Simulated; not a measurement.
# SrB2: from a guess to a relaxed structure, part 2 of 2

Where does this trial cell of SrB2 go when cell and atoms are let free?

DFT PBE, scalar-relativistic, plane waves, PAW.

## (4) Relaxation on the finer mesh

The end of the coarse run is made exact in the group found at a tolerance of 0.06 Å and reduced to its primitive cell.

input.yaml

```yaml
crystal:
  lattice:
    - [0.0, 3.1594244249, 3.1594244249]
    - [3.1594244249, 0.0, 3.1594244249]
    - [3.1594244249, 3.1594244249, 0.0]
  atoms:
    - { symbol: Sr, position: [0.0, 0.0, 0.0] }
    - { symbol: B, position: [0.25, 0.25, 0.25] }
    - { symbol: B, position: [0.75, 0.75, 0.75] }
basis:
  ecutwfc: 420
kpoints:
  mp_grid: { grid: [12, 12, 12] }
hamiltonian:
  xc: pbe
scf:
  occupations: { method: gaussian, width: 0.1 }
output:
  forces: true
  stress: true
  eigenvalues: true
relax:
  adjacent_minimum: "off"
  f_tol: 0.01
  max_steps: 80
  cell: { stress_tol: 0.05 }
```

Started as:

```bash
$ dft run input.yaml --threads 1 --pin off --max-ram 2560MiB --backend cpu --events-out ev --progress --plain --runs-dir out
```

What it wrote, shortened:

```text
Warning: RAYON_NUM_THREADS=1 ignored (pool sized by the plan → 1); use --threads N
[...]
Pseudopotentials: kind: paw
Pseudopotential: Sr, paw, valence charge 10, recommended cutoff 420 eV (normal), Sr.paw
Pseudopotential: B, paw, valence charge 3, recommended cutoff 420 eV (normal), B.paw
Functional definition: PBE
[...]
Crystal: 3 atoms, lattice volume = 63.075 Å³
Basis set: ecut = 420 eV, 1243 PW (Γ), exchange–correlation on 60×60×60 points (8 copies of the dense FFT grid, shifted against one another)
Bands: 12, of which v1, the nominal top of the filled ones, is band 8 counted from 1 (7 counted from 0)
Symmetry: 48 space group operations
Space group: Fm-3m (ITA 225), of the structure as read, at distance tolerance 4.0e-5 Å
k-points: 72 of 1728
[...]
SCF iter   1: F=—  HF=-3849.842425 eV  |F-HF|=—  |Δ(HF+E_count)|=         —  Δρ=1.35e-3  dr2=1.49e-3  ethr=1.77e-3  ⟨swp⟩=8.1  Hψ=6842  notcnv=0
[...]
  atom   3  B      0.00000000    -0.00000000    -0.00000000
[...]
--- Stress (GPa, compression-positive) ---
       -0.006699      -0.000000       0.000000
       -0.000000      -0.006699       0.000000
        0.000000       0.000000      -0.006699
  P = ⅓ Tr σ = -0.0067 GPa (-0.067 kbar)
--- Band table (eV; the first three rows and the last of 72) ---
  k-point 0: bands = ["-28.4892", "-10.6023", "-10.6023", "-10.6023", "-2.2412", "2.4063", "4.0463", "4.0463", "4.0463", "8.1351", "8.1351", "8.1351"]
[...]
--- Relaxed structure (1 steps of the walk, 1 accepted, 1 SCFs on fresh bases) ---
  F+E_penalty+E_count = -3849.84314558 eV   max|allowed force component| = 7.710e-18 eV/Å   (the final SCF, on the basis selected at the relaxed cell)
  cell:  # Å, volume = 63.0745 Å³
    - [0.0, 3.1594244249, 3.1594244249]
    - [3.1594244249, 0.0, 3.1594244249]
    - [3.1594244249, 3.1594244249, 0.0]
  atoms:
    - { symbol: Sr, position: [0.0, 0.0, 0.0] }
    - { symbol: B, position: [0.25, 0.25, 0.25] }
    - { symbol: B, position: [0.7500000000000001, 0.7500000000000001, 0.7500000000000001] }
```

Run time: 5.6 s. Hardware: 1 thread of Intel Xeon Platinum 8488C (Sapphire Rapids), shared host; peak memory 0.42 GiB.

The steps of the relaxation:

| step | E - E(step 1) (eV/cell) | largest force component (eV/Å) | pressure (GPa) | volume (Å³) |
| --- | --- | --- | --- | --- |
| 1 | 0.0000 | 0.0000 | -0.01 | 63.07 |
| 2 | 0.0000 | 0.0000 | -0.01 | 63.07 |

Step 1 is the start. Step 2 repeats the geometry before it on a plane-wave basis chosen anew for that cell, so its energy need not be comparable with the rows above.

Lengths and angles in the start's conventional setting:

|  | before | after | change |
| --- | --- | --- | --- |
| a (Å) | 6.319 | 6.319 | 0.0 % |
| b (Å) | 6.319 | 6.319 | 0.0 % |
| c (Å) | 6.319 | 6.319 | 0.0 % |
| volume (Å³/atom) | 21.02 | 21.02 | 0.0 % |
| shortest distance (Å) | 2.736 | 2.736 | 0.0 % |
| space group (0.01 Å) | Fm-3m | Fm-3m | same |

Forces and stress were held to the start's 48 operations: a distortion of lower symmetry was not tested.

## (5) The same system, input altered

input.yaml, as its differences from that of step 4:

```diff
@@ -12,3 +12,3 @@
 kpoints:
-  mp_grid: { grid: [12, 12, 12] }
+  mp_grid: { grid: [12, 11, 13] }
 hamiltonian:
@@ -17,6 +17,7 @@
   occupations: { method: gaussian, width: 0.1 }
+  max_iter: 100
 output:
   forces: true
+  eigenvalues: true
   stress: true
-  eigenvalues: true
 relax:
```

Started as:

```bash
$ dft run input.yaml --threads 1 --pin off --max-ram 2560MiB --backend cpu --events-out ev --progress --plain --runs-dir out
```

What it wrote:

```text
Warning: crystal.symmetry: narrowed to the stabiliser of the k-point mesh — unitary ops 48 → 2; excluded 46 operations that carry a point of the 12×11×13 mesh (shift [0, 0, 0]) off the mesh (the run samples exactly the mesh kpoints.mp_grid names, as under crystal.symmetry.detect: false, and its converged state has the mesh's symmetry, not the crystal's; ε∞, the Born charges and the force constants of a linear response (`dielectric:` by the response, `phonons.method: dfpt`) are averaged over those of the crystal's operations that the state keeps within a tolerance, where `mesh_tensors`, `unaveraged_element` or `gamma_mean_max_change_ev_ang2` stands beside them; a row that `dielectric.field_direction` solves alone is averaged likewise, with nothing beside; a Γ-centred mesh of equal divisions is mapped onto itself by every operation and keeps the whole group, as does a half-shifted one under kpoints.further_shifts: images)
Warning: RAYON_NUM_THREADS=1 ignored (pool sized by the plan → 1); use --threads N
The last accepted step is kept in <dir> (removed where the run ends without a failure and the disk answers)
Engine: dft, x86_64-unknown-linux-gnu
Pseudopotentials: kind: paw
Pseudopotential: Sr, paw, valence charge 10, recommended cutoff 420 eV (normal), Sr.paw
Pseudopotential: B, paw, valence charge 3, recommended cutoff 420 eV (normal), B.paw
Functional definition: PBE
  parameter kappa = 0.804
  parameter beta = 0.06672455060314922
  exchange = pbe_x(kappa = kappa, mu = beta*pi^2/3)
  correlation = pbe_c(beta = beta)
Crystal: 3 atoms, lattice volume = 63.075 Å³
Basis set: ecut = 420 eV, 1243 PW (Γ), exchange–correlation on 60×60×60 points (8 copies of the dense FFT grid, shifted against one another)
Bands: 12, of which v1, the nominal top of the filled ones, is band 8 counted from 1 (7 counted from 0)
Symmetry: 2 space group operations
k-points: 859 of 1716
Non-local potential: Sr, projectors of the file, l = 0: 3, l = 1: 2, l = 2: 2
Non-local potential: B, projectors of the file, l = 0: 2, l = 1: 2, l = 2: 1
PAW form: soft (Blöchl's): semilocal exchange-correlation on the pseudo side does not see the compensation charge
PAW one-centre angular grid: Sr, 110 points (default); XC on 64 Gauss nodes
PAW one-centre angular grid: B, 110 points (default); XC on 64 Gauss nodes
Initial density: superposition of atomic densities (neutral atoms: chi_scale 0, normalization atom), corrected by the library's trained network
Initial wavefunctions: pseudopotential atomic-orbital guess
Functional: x = pbe(κ = 0.804, μ = 0.2195149727645171), c = pbe(β = 0.06672455060314922)
SCF iter   1: F=—  HF=-3849.842428 eV  |F-HF|=—  |Δ(HF+E_count)|=         —  Δρ=1.34e-3  dr2=1.45e-3  ethr=1.77e-3  ⟨swp⟩=8.3  Hψ=83064  notcnv=0
preconditioner: auto → Kerker (q_TF=auto, 2.171 Å⁻¹)  [metal: Δε(μ)=0.001 eV  Ē_g=10.298 eV  σ=0.100 eV  W_gap=0.00  n_scr=14 (ndim 8)  ℏωp=17.5 eV  f_vac=0.000  D(μ)=2.69/eV (n_scr^D=14)]
SCF iter   2: F=—  HF=-3849.843111 eV  |F-HF|=—  |Δ(HF+E_count)|=   6.83e-4  Δρ=9.47e-4  dr2=9.28e-4  ethr=9.05e-6  ⟨swp⟩=2.4  Hψ=23785  notcnv=0
SCF iter   3: F=—  HF=-3849.843168 eV  |F-HF|=—  |Δ(HF+E_count)|=   5.74e-5  Δρ=3.03e-4  dr2=7.97e-5  ethr=5.80e-6  ⟨swp⟩=2.5  Hψ=14053  notcnv=0
SCF iter   4: F=—  HF=-3849.843159 eV  |F-HF|=—  |Δ(HF+E_count)|=   8.82e-6  Δρ=1.65e-4  dr2=1.70e-5  ethr=4.98e-7  ⟨swp⟩=1.0  Hψ=10485  notcnv=0
SCF iter   5: F=—  HF=-3849.843177 eV  |F-HF|=—  |Δ(HF+E_count)|=   1.83e-5  Δρ=3.22e-5  dr2=7.11e-7  ethr=1.06e-7  ⟨swp⟩=2.0  Hψ=13790  notcnv=0
SCF iter   6: F=-3849.843180 eV  HF=-3849.843180 eV  |F-HF|=2.82e-8  |Δ(HF+E_count)|=   2.13e-6  Δρ=6.10e-6  dr2=1.79e-8  ethr=6.25e-10  ⟨swp⟩=4.7  Hψ=55981  notcnv=0
SCF 1 converged in 6 iterations: F = -3849.843180 eV  dr2 = 1.79e-8
relax step   1: F+E_penalty+E_count = -3849.84317961 eV  Δ(F+E_penalty+E_count) = +0.000e0 eV  max|allowed force component| = 3.523e-3 eV/Å  Δτ_max = 0.0000 Å  P = +0.002 GPa  Ω = 63.075 Å³  (6 SCF iters, dr2 threshold 1.00e-7 eV, accepted)
Initial density: handed on by an earlier stage of this run
Initial wavefunctions: pseudopotential atomic-orbital guess (no wavefunctions were taken with the density)
iter 1 solved again at ethr=1.79e-7 eV; its pass at ethr=3.10e-3 eV (dr2=2.86e-5 eV) is discarded
SCF iter   1: F=—  HF=-3849.843188 eV  |F-HF|=—  |Δ(HF+E_count)|=         —  Δρ=5.69e-6  dr2=1.58e-8  ethr=1.79e-7  ⟨swp⟩=4.1  Hψ=119723  notcnv=0
eigensolver tolerance schedule: the retry pair's looser diagonalisation over-reported the residual by 1811.56 of it (diagonalisation noise at 0.12 of the residual, at the tolerance the schedule requests for it); recorded, not acted on — ethr = c·dr2/N_el stays at c = 1.0e-1
preconditioner: auto → Kerker (q_TF=auto, 2.171 Å⁻¹)  [metal: Δε(μ)=0.001 eV  Ē_g=10.282 eV  σ=0.100 eV  W_gap=0.01  n_scr=14 (ndim 8)  ℏωp=17.5 eV  f_vac=0.000  D(μ)=2.70/eV (n_scr^D=14)]
SCF iter   2: F=—  HF=-3849.843180 eV  |F-HF|=—  |Δ(HF+E_count)|=   8.88e-6  Δρ=3.87e-6  dr2=7.75e-9  ethr=9.85e-11  ⟨swp⟩=2.9  Hψ=21283  notcnv=0
SCF iter   3: F=—  HF=-3849.843180 eV  |F-HF|=—  |Δ(HF+E_count)|=   1.70e-8  Δρ=1.40e-6  dr2=8.73e-10  ethr=4.84e-11  ⟨swp⟩=2.0  Hψ=17282  notcnv=0
SCF iter   4: F=—  HF=-3849.843180 eV  |F-HF|=—  |Δ(HF+E_count)|=  1.64e-11  Δρ=4.42e-7  dr2=1.94e-10  ethr=5.46e-12  ⟨swp⟩=2.0  Hψ=17230  notcnv=0
iter 5 did not close the SCF: its close was put off for the readings that it lacked (scf_convergence_deferred on its scf_iter line)
SCF iter   5: F=-3849.843180 eV  HF=-3849.843180 eV  |F-HF|=6.82e-12  |Δ(HF+E_count)|=  2.66e-10  Δρ=1.53e-7  dr2=2.30e-11  ethr=1.21e-12  ⟨swp⟩=2.3  Hψ=15137  notcnv=0
```

Wall time 45 s (1 thread of Intel Xeon Platinum 8488C (Sapphire Rapids), shared host).

## (6) Reading the log

The run was stopped at its time limit. It gives no final result.

In the input, kpoints.mp_grid.grid is [12, 11, 13]. Unequal divisions along equivalent axes break the crystal's symmetry in the sampling.

Remedy: set kpoints.mp_grid.grid to [12, 12, 12].

## (7) Summary of results

This closing draws on all 2 parts. Changes of volume or cell count from the first structure of part 1.

```
                              quantity                                                                      value
symmetry at the end (tolerance 0.05 Å)                                                space group Fm-3m (No. 225)
                     conventional cell  a = 6.319 Å, b = 6.319 Å, c = 6.319 Å, α = 90.00°, β = 90.00°, γ = 90.00°
                                volume                                                              21.02 Å³/atom
              energy over the elements                                                              +2.07 eV/atom
                       gap on the mesh                                                               none (metal)
```

In words: The space group Fm-3m (No. 225) is kept, and the volume per atom grows by 68.7 % from the first guess. With a positive formation energy it can't be a ground state. No finished test with a distortion of lower symmetry is shown, so the end may be a saddle point.
